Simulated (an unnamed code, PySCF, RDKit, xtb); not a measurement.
# Isomers of C4H4N2OS2, a sample narrowed down

A sample of isomers of C4H4N2OS2 is drawn. Aim: find which of them has the lowest free energy at 298.15 K, then its properties. The sample is small against all isomers, and the most stable one of this formula need not be in it.

Plan: many cheap relaxations first (GFN2-xTB), then density-functional screening, relaxation at r2SCAN-D4/def2-SVP, vibrations (at GFN2-xTB) and a final energy. The numbers are computed, not measured.

**1. Candidates**

Isomers were taken from a list of plausible structures; this is a sample, not all of them. That gives 4 candidates.

```
label          SMILES     spin
 c008    CSc1nnsc1C=O  singlet
 c082  CC(=S)Oc1ncsn1  singlet
 c639  OCC(=S)c1ncns1  singlet
 c890  OCC(=S)c1cnsn1  singlet
```

Candidates are built by distance geometry, with a force field where one applies, in up to four conformers (letters a to d).

**2. First filter: tight binding**

All 11 starts are relaxed the same way. One of them, c639a (taken from a list of plausible isomers, embedded by distance geometry and MMFF94), in full:

Contents of start.xyz:

```xyz
13
c639a
C      0.394127    -1.814340    -2.279967
C      0.353674    -0.423070    -1.541719
C      0.224681    -0.507411    -0.152772
C      0.114173    -1.330483     1.903379
N      0.184044    -1.623871     0.551150
N      0.020155    -0.097802     2.324251
O      1.479366    -2.575322    -1.820378
S      0.331123     0.990036    -2.441496
S      0.087937     0.849244     0.909393
H      1.273415    -2.799383    -0.947353
H      0.511490    -1.659702    -3.358440
H     -0.531248    -2.357811    -2.130328
H      0.043316    -2.086566     2.612103
```

Started as:

```bash
$ xtb start.xyz --gfn 2 --opt
```

The program printed, shortened:

```text
* xtb version 6.7.1
[...]
          :  # basis functions                  52          :
[...]
          :  # electrons                        48          :
[...]
          :  Hamiltonian                  GFN2-xTB          :
[...]
          :  net charge                          0          :
          :  unpaired electrons                  0          :
[...]
   *** convergence criteria satisfied after 13 iterations ***
[...]
   *** GEOMETRY OPTIMIZATION CONVERGED AFTER 14 ITERATIONS ***
[...]
   *** convergence criteria satisfied after 3 iterations ***
[...]
         ::                     SUMMARY                     ::
         :::::::::::::::::::::::::::::::::::::::::::::::::::::
         :: total energy             -26.977359643605 Eh    ::
         :: gradient norm              0.000579166629 Eh/a0 ::
         :: HOMO-LUMO gap              0.811888899716 eV    ::
         ::.................................................::
         :: SCC energy               -27.232014071997 Eh    ::
         :: -> isotropic ES            0.040911834010 Eh    ::
         :: -> anisotropic ES          0.001955725387 Eh    ::
         :: -> anisotropic XC          0.013468629122 Eh    ::
         :: -> dispersion             -0.013280042300 Eh    ::
         :: repulsion energy           0.254654428392 Eh    ::
         :: add. restraining           0.000000000000 Eh    ::
         :: total charge               0.000000000000 e     ::
         :::::::::::::::::::::::::::::::::::::::::::::::::::::
[...]
        24        2.0000           -0.3844123             -10.4604 (HOMO)
        25        0.0000           -0.3545760              -9.6485 (LUMO)
[...]
          | TOTAL ENERGY              -26.977359643605 Eh   |
          | GRADIENT NORM               0.000579166629 Eh/α |
          | HOMO-LUMO GAP               0.811888899716 eV   |
           -------------------------------------------------
[...]
```

**3. Distinct minima at GFN2-xTB**

11 of the 11 relaxations converged. 11 distinct structures remain:

```
label  start    SMILES after     spin  energy (kcal/mol)
c082b  drawn  CC(=S)Oc1ncsn1  singlet                0.0
c082a  drawn  CC(=S)Oc1ncsn1  singlet                0.7
c639a  drawn  OCC(=S)c1ncns1  singlet               13.1
c639b  drawn  OCC(=S)c1ncns1  singlet               13.2
c639c  drawn  OCC(=S)c1ncns1  singlet               14.9
c639d  drawn  OCC(=S)c1ncns1  singlet               15.5
c890b  drawn  OCC(=S)c1cnsn1  singlet               16.6
c890a  drawn  OCC(=S)c1cnsn1  singlet               17.2
c890c  drawn  OCC(=S)c1cnsn1  singlet               20.8
c008a  drawn    CSc1nnsc1C=O  singlet               28.9
c008b  drawn    CSc1nnsc1C=O  singlet               29.0
```

**4. Single points on the low minima**

A choice of the minima (the low ones first, few conformers of a pattern, up to a cap) and the lowest that fell apart get a single point at r2SCAN-D4/def2-SVP on the tight-binding geometry, and one at HF/STO-3G for comparison. The lowest singlets are also tried as triplets at the same geometry (label ending in t). Within 30 kcal/mol but not screened, among others: c639c, c639d, c890c. The first, c082b:

Contents of input.yaml:

```yaml
crystal:
  periodic: [false, false, false]
  atoms:
    - {symbol: C, position_ang: [2.246235, -1.023986, -1.619484]}
    - {symbol: C, position_ang: [0.804396, -1.374167, -1.625183]}
    - {symbol: C, position_ang: [0.248792, 0.042103, 0.219670]}
    - {symbol: C, position_ang: [-0.346689, 1.288081, 1.872746]}
    - {symbol: "N", position_ang: [-0.786031, 0.466867, 0.985466]}
    - {symbol: "N", position_ang: [1.444607, 0.507585, 0.491430]}
    - {symbol: O, position_ang: [-0.055443, -0.821326, -0.742335]}
    - {symbol: S, position_ang: [0.152838, -2.429177, -2.674358]}
    - {symbol: S, position_ang: [1.359973, 1.532709, 1.753837]}
    - {symbol: H, position_ang: [2.745826, -1.566321, -2.416890]}
    - {symbol: H, position_ang: [2.697357, -1.278752, -0.660324]}
    - {symbol: H, position_ang: [2.380780, 0.048431, -1.759113]}
    - {symbol: H, position_ang: [-0.963406, 1.767301, 2.603618]}
basis:
  gaussian:
    orbitals: def2-SVP
total_charge: 0
scf:
  lower_state_search: "off"
hamiltonian:
  xc: r2scan
  dispersion: d4
```

Started as:

```bash
$ dft run input.yaml --threads 4 --pin off --max-ram 7830MiB --events-out events.jsonl --progress --plain --runs-dir runs
```

The program printed, shortened:

```text
Warning: RAYON_NUM_THREADS=4 ignored (pool sized by the plan → 4); use --threads N
Functional definition: r2SCAN
  name "r2SCAN"
[...]
1761 factors; their error is unknown
[...]
mean field -30889.59349032 eV, -1135.1716230508 hartree, gradient 8.0e-6 eV, S^2 0.000000; 0 other end points of the search recorded, 0 dependent functions left out
reference -30889.59349945 eV, -1135.1716233862 hartree; 41, 41 occupied and 113, 113 virtual orbitals, 1761 factors
Total energy: -30889.71064722 eV, -1135.1759284876 hartree
Checks for a lower state left out: stability, starts, cluster_reference, orbital_swaps, neighbouring_geometries, increment
```

Wall time 2.4 s (4 threads of Arm Neoverse V1, shared host); peak memory 0.22 GiB.

Relative energies in kcal/mol, each column from its lowest structure that stays in one piece:

```
 label          SMILES     spin  GFN2-xTB  HF/STO-3G  r2SCAN-D4/def2-SVP
 c639b  OCC(=S)c1ncns1  singlet      13.2       11.4                 0.0
 c639a  OCC(=S)c1ncns1  singlet      13.1       11.1                 2.4
 c082b  CC(=S)Oc1ncsn1  singlet       0.0        0.0                 2.5
 c082a  CC(=S)Oc1ncsn1  singlet       0.7        1.8                 3.9
 c890b  OCC(=S)c1cnsn1  singlet      16.6       16.0                 6.7
 c890a  OCC(=S)c1cnsn1  singlet      17.2       16.8                10.1
 c008b    CSc1nnsc1C=O  singlet      29.0        2.7                17.1
 c008a    CSc1nnsc1C=O  singlet      28.9        0.4                17.4
c639bt  OCC(=S)c1ncns1  triplet         –          –                46.0
c082bt  CC(=S)Oc1ncsn1  triplet         –          –                60.9
```

Measured from c639b, GFN2-xTB misplaces c082a by 16 kcal/mol against r2SCAN-D4/def2-SVP, so minima dropped on its energies alone could hide the lowest isomer.

**5. Third filter: density-functional geometries**

4 candidates are relaxed at r2SCAN-D4/def2-SVP (chosen among the lowest in one piece, one conformer a pattern). The first, c639b:

Contents of input.yaml:

```yaml
crystal:
  periodic: [false, false, false]
  atoms:
    - {symbol: C, position_ang: [-0.740939, -0.635854, -2.902944]}
    - {symbol: C, position_ang: [-1.114107, -0.283398, -1.497431]}
    - {symbol: C, position_ang: [-1.468182, -1.359957, -0.630629]}
    - {symbol: C, position_ang: [-1.868341, -3.353606, 0.095522]}
    - {symbol: N, position_ang: [-1.491113, -2.627903, -0.954877]}
    - {symbol: N, position_ang: [-2.142620, -2.733898, 1.218685]}
    - {symbol: O, position_ang: [-0.479292, 0.451918, -3.724485]}
    - {symbol: S, position_ang: [-1.095855, 1.268364, -0.969147]}
    - {symbol: S, position_ang: [-1.942883, -1.142480, 1.045342]}
    - {symbol: H, position_ang: [-0.436809, 1.250085, -3.169371]}
    - {symbol: H, position_ang: [0.139895, -1.299504, -2.854095]}
    - {symbol: H, position_ang: [-1.552629, -1.231852, -3.343265]}
    - {symbol: H, position_ang: [-1.947298, -4.423122, 0.026789]}
basis:
  gaussian: {orbitals: def2-SVP}
hamiltonian: {xc: {name: r2SCAN}, dispersion: d4}
scf: {lower_state_search: "off"}
relax: {f_tol: 0.006}
```

Started as:

```bash
$ dft run input.yaml --threads 4 --pin off --max-ram 7830MiB --events-out events.jsonl --progress --plain --runs-dir runs
```

The program printed, shortened:

```text
Warning: RAYON_NUM_THREADS=4 ignored (pool sized by the plan → 4); use --threads N
[...]
[... 2 set-up lines as earlier in the session ...]
[...]
1761 factors; their error is unknown
[...]
mean field -30889.69836013 eV, -1135.1754769450 hartree, gradient 1.5e-6 eV, S^2 0.000000; 0 other end points of the search recorded, 0 dependent functions left out
[...]
reference -30889.69836939 eV, -1135.1754772855 hartree; 41, 41 occupied and 113, 113 virtual orbitals, 1761 factors
[...]
Atom 9 at    -0.478134     1.251495    -3.185239 Å, force     0.000096    -0.000179    -0.000653 eV/Å
Atom 10 at     0.099459    -1.355706    -2.828293 Å, force    -0.000600    -0.001677    -0.000622 eV/Å
Atom 11 at    -1.576129    -1.209862    -3.319935 Å, force    -0.001118    -0.000984    -0.001281 eV/Å
Atom 12 at    -1.944098    -4.453673     0.013192 Å, force    -0.000109    -0.000616     0.000795 eV/Å
Dipole moment:    -0.043086    -0.179206     0.099050 e Å
Checks for a lower state left out: stability, starts, cluster_reference, orbital_swaps, neighbouring_geometries, increment
```

Run time: 26 s. Hardware: 4 threads of Arm Neoverse V1, shared host; peak memory 0.23 GiB.

Energy change by step (eV): 0.0000, -0.0712, -0.0916, -0.0933, -0.0946, -0.0948, -0.0950, -0.0953, -0.0956.

After the run. Bond lengths: C1–C2 1.502 Å, C2–C3 1.456 Å, C3–N5 1.319 Å, C4–N5 1.355 Å, C4–N6 1.323 Å, C1–O7 1.381 Å, C2–S8 1.644 Å, C3–S9 1.745 Å, N6–S9 1.659 Å, O7–H10 0.979 Å, C1–H11 1.112 Å, C1–H12 1.112 Å, C4–H13 1.094 Å. Some angles: C1–C2–C3 116.3°, C1–C2–S8 121.6°, C3–C2–S8 122.0°, C2–C1–O7 115.3°, C2–C3–N5 124.8°, C2–C3–S9 123.7°, N5–C3–S9 111.5°, C3–N5–C4 108.9°, N5–C4–N6 119.7°, C4–N6–S9 108.2°.

**6. After refinement**

```
label     spin  r2SCAN-D4/def2-SVP (kcal/mol)  r2SCAN-D4/def2-SVP, relaxed (kcal/mol)  time
c639b  singlet                            0.0                                     0.0  26 s
c082b  singlet                            2.5                                     1.5  79 s
c890b  singlet                            6.7                                     6.5  20 s
c008b  singlet                           17.1                                    16.0  26 s
```

c639b: Bond lengths: C1–C2 1.502 Å, C2–C3 1.456 Å, C3–N5 1.319 Å, C4–N5 1.355 Å, C4–N6 1.323 Å, C1–O7 1.381 Å, C2–S8 1.644 Å, C3–S9 1.745 Å, N6–S9 1.659 Å, O7–H10 0.979 Å, C1–H11 1.112 Å, C1–H12 1.112 Å, C4–H13 1.094 Å. Some angles: C1–C2–C3 116.3°, C1–C2–S8 121.6°, C3–C2–S8 122.0°, C2–C1–O7 115.3°, C2–C3–N5 124.8°, C2–C3–S9 123.7°, N5–C3–S9 111.5°, C3–N5–C4 108.9°, N5–C4–N6 119.7°, C4–N6–S9 108.2°.

c082b: Bond lengths: C1–C2 1.496 Å, C3–N5 1.363 Å, C4–N5 1.304 Å, C3–N6 1.315 Å, C2–O7 1.374 Å, C3–O7 1.349 Å, C2–S8 1.625 Å, C4–S9 1.732 Å, N6–S9 1.664 Å, C1–H10 1.095 Å, C1–H11 1.101 Å, C1–H12 1.103 Å, C4–H13 1.094 Å. Some angles: C1–C2–O7 116.9°, C1–C2–S8 125.4°, O7–C2–S8 117.7°, C3–N5–C4 107.9°, N5–C3–N6 120.7°, N5–C3–O7 116.4°, N6–C3–O7 122.7°, N5–C4–S9 112.5°, C3–N6–S9 107.1°, C2–O7–C3 124.4°.

c890b: Bond lengths: C1–C2 1.503 Å, C2–C3 1.464 Å, C3–C4 1.440 Å, C4–N5 1.315 Å, C3–N6 1.334 Å, C1–O7 1.381 Å, C2–S8 1.645 Å, N5–S9 1.660 Å, N6–S9 1.640 Å, O7–H10 0.980 Å, C1–H11 1.112 Å, C1–H12 1.112 Å, C4–H13 1.093 Å. Some angles: C1–C2–C3 116.7°, C1–C2–S8 120.8°, C3–C2–S8 122.4°, C2–C1–O7 115.4°, C2–C3–C4 126.5°, C2–C3–N6 120.5°, C4–C3–N6 113.0°, C3–C4–N5 114.2°, C4–N5–S9 106.9°, C3–N6–S9 107.4°.

c008b: Bond lengths: C2–C3 1.405 Å, C3–C4 1.458 Å, C2–N5 1.368 Å, N5–N6 1.276 Å, C4–O7 1.217 Å, C1–S8 1.818 Å, C2–S8 1.737 Å, C3–S9 1.716 Å, N6–S9 1.727 Å, C1–H10 1.098 Å, C1–H11 1.099 Å, C1–H12 1.098 Å, C4–H13 1.119 Å. Some angles: C2–C3–C4 125.2°, C2–C3–S9 107.9°, C4–C3–S9 126.9°, C3–C2–N5 113.0°, C3–C2–S8 125.1°, N5–C2–S8 121.8°, C3–C4–O7 121.6°, C2–N5–N6 115.6°, N5–N6–S9 111.6°, C1–S8–C2 99.7°.

**7. Harmonic analysis of the finalists**

The lowest few in one piece go on as finalists (c008b drops out). In this search the thermal terms come from GFN2-xTB at its own nearest minimum. The first, c639b:

Contents of start.xyz:

```xyz
13
c639b
C     -0.729406    -0.618117    -2.908139
C     -1.107781    -0.247716    -1.503049
C     -1.467724    -1.348307    -0.620056
C     -1.865117    -3.365158     0.094290
N     -1.485090    -2.619525    -0.971215
N     -2.143500    -2.772580     1.243684
O     -0.396982     0.441328    -3.728699
S     -1.112623     1.315658    -0.994650
S     -1.933047    -1.139044     1.048205
H     -0.478134     1.251495    -3.185239
H      0.099459    -1.355706    -2.828293
H     -1.576129    -1.209862    -3.319935
H     -1.944098    -4.453673     0.013192
```

Started as:

```bash
$ xtb start.xyz --gfn 2 --ohess tight
```

The program printed, shortened:

```text
[...]
         ::                     SUMMARY                     ::
         :::::::::::::::::::::::::::::::::::::::::::::::::::::
         :: total energy             -26.977207082378 Eh    ::
         :: gradient norm              0.000230885704 Eh/a0 ::
         :: HOMO-LUMO gap              1.071640180530 eV    ::
         ::.................................................::
         :: SCC energy               -27.233184803156 Eh    ::
         :: -> isotropic ES            0.040660487227 Eh    ::
         :: -> anisotropic ES          0.003776774470 Eh    ::
         :: -> anisotropic XC          0.013258157090 Eh    ::
         :: -> dispersion             -0.012975582179 Eh    ::
         :: repulsion energy           0.255977720778 Eh    ::
         :: add. restraining           0.000000000000 Eh    ::
         :: total charge              -0.000000000000 e     ::
         :::::::::::::::::::::::::::::::::::::::::::::::::::::
[...]
          | TOTAL ENERGY              -26.977207082383 Eh   |
          | TOTAL ENTHALPY            -26.887892954596 Eh   |
          | TOTAL FREE ENERGY         -26.933178174301 Eh   |
          | GRADIENT NORM               0.000230968912 Eh/α |
[...]
```

**8. Thermal terms of the finalists**

As xtb prints them, at 298.15 K, with its own treatment of low modes:

```
label          SMILES     spin  lowest mode (cm⁻¹)  zero-point (kcal/mol)  G − E (kcal/mol)
c639b  OCC(=S)c1ncns1  singlet                  41                   49.8              27.6
c082b  CC(=S)Oc1ncsn1  singlet                  27                   50.6              28.8
c890b  OCC(=S)c1cnsn1  singlet                  46                   49.8              27.7
```

**9. Last filter: a higher level**

Each finalist gets a single point at CCSD(T)/def2-SVP + MP2/def2-TZVPP - MP2/def2-SVP.

c639b, CCSD(T)/def2-SVP:

Contents of input.yaml:

```yaml
crystal:
  periodic: [false, false, false]
  atoms:
    - symbol: C
      position_ang: [-0.729406, -0.618117, -2.908139]
    - symbol: C
      position_ang: [-1.107781, -0.247716, -1.503049]
    - symbol: C
      position_ang: [-1.467724, -1.348307, -0.620056]
    - symbol: C
      position_ang: [-1.865117, -3.365158, 0.094290]
    - symbol: N
      position_ang: [-1.485090, -2.619525, -0.971215]
    - symbol: "N"
      position_ang: [-2.143500, -2.772580, 1.243684]
    - symbol: O
      position_ang: [-0.396982, 0.441328, -3.728699]
    - symbol: S
      position_ang: [-1.112623, 1.315658, -0.994650]
    - symbol: S
      position_ang: [-1.933047, -1.139044, 1.048205]
    - symbol: H
      position_ang: [-0.478134, 1.251495, -3.185239]
    - symbol: H
      position_ang: [0.099459, -1.355706, -2.828293]
    - symbol: H
      position_ang: [-1.576129, -1.209862, -3.319935]
    - symbol: H
      position_ang: [-1.944098, -4.453673, 0.013192]
basis:
  gaussian:
    orbitals: def2-SVP
magnetization:
  spin_polarized: false
correlation:
  method: ccsd_t
  frozen_orbitals: {S: 5, "N": 1, O: 1, H: 0, C: 1}
```

Started as:

```bash
$ dft run input.yaml --threads 4 --pin off --max-ram 7830MiB --events-out events.jsonl --progress --plain --runs-dir runs
```

The program printed, shortened:

```text
Warning: RAYON_NUM_THREADS=4 ignored (pool sized by the plan → 4); use --threads N
Functional definition: HF
  name "HF"
[...]
1530 factors; integrals over basis functions are off by at most 1.6e-3 eV
[...]
mean field -30804.61430364 eV, -1132.0486955413 hartree, gradient 3.9e-6 eV, S^2 0.000000; 0 other end points of the search recorded, 0 dependent functions left out; unrestricted orbitals would lower it
17 core orbitals not correlated: weight in the atoms' cores, before any rotation towards them, 1.000 or more for the frozen orbitals, at most 0.000 for the correlated occupied ones
reference -30804.61430364 eV, -1132.0486955413 hartree; 24, 24 occupied and 113, 113 virtual orbitals, 1530 factors
second order -35.34360825 eV of doubles, -0.00000000 eV of singles
cycle   1  -35.01478031 eV  change    3.3e-1 eV  update   1.7e-1
[...]
cycle  12  -36.38799375 eV  change   -1.3e-5 eV  update   1.7e-5
perturbative correction -1.60004570 eV, -0.0588005947 hartree
Total energy: -30842.60234309 eV, -1133.4447302417 hartree
```

Wall time 48 s (4 threads of Arm Neoverse V1, shared host); peak memory 1.5 GiB.

**10. c639b at MP2/def2-TZVPP**

Contents of input.yaml:

```yaml
crystal:
  periodic: [false, false, false]
  atoms:
    - {symbol: C, position_ang: [-0.729406, -0.618117, -2.908139]}
    - {symbol: C, position_ang: [-1.107781, -0.247716, -1.503049]}
    - {symbol: C, position_ang: [-1.467724, -1.348307, -0.620056]}
    - {symbol: C, position_ang: [-1.865117, -3.365158, 0.094290]}
    - {symbol: "N", position_ang: [-1.485090, -2.619525, -0.971215]}
    - {symbol: "N", position_ang: [-2.143500, -2.772580, 1.243684]}
    - {symbol: O, position_ang: [-0.396982, 0.441328, -3.728699]}
    - {symbol: S, position_ang: [-1.112623, 1.315658, -0.994650]}
    - {symbol: S, position_ang: [-1.933047, -1.139044, 1.048205]}
    - {symbol: H, position_ang: [-0.478134, 1.251495, -3.185239]}
    - {symbol: H, position_ang: [0.099459, -1.355706, -2.828293]}
    - {symbol: H, position_ang: [-1.576129, -1.209862, -3.319935]}
    - {symbol: H, position_ang: [-1.944098, -4.453673, 0.013192]}
basis:
  gaussian:
    orbitals: def2-TZVPP
correlation:
  method: mp2
  frozen_orbitals: {S: 5, "N": 1, O: 1, H: 0, C: 1}
```

Started as:

```bash
$ dft run input.yaml --threads 4 --pin off --max-ram 7830MiB --events-out events.jsonl --progress --plain --runs-dir runs
```

The program printed, shortened:

```text
Warning: RAYON_NUM_THREADS=4 ignored (pool sized by the plan → 4); use --threads N
[... 2 set-up lines as earlier in the session ...]
[...]
2191 factors; integrals over basis functions are off by at most 1.6e-3 eV
[...]
mean field -30823.00891084 eV, -1132.7246848877 hartree, gradient 1.8e-6 eV, S^2 0.000000; 0 other end points of the search recorded, 0 dependent functions left out; unrestricted orbitals would lower it
17 core orbitals not correlated: weight in the atoms' cores, before any rotation towards them, 1.000 or more for the frozen orbitals, at most 0.000 for the correlated occupied ones
reference -30823.00891084 eV, -1132.7246848877 hartree; 24, 24 occupied and 316, 316 virtual orbitals, 2191 factors
second order -44.11235525 eV of doubles, -0.00000000 eV of singles
Total energy: -30867.12126609 eV, -1134.3457840427 hartree
```

Run time: 16 s. Hardware: 4 threads of Arm Neoverse V1, shared host; peak memory 1.4 GiB.

(Part 1 of 2 ends here.)
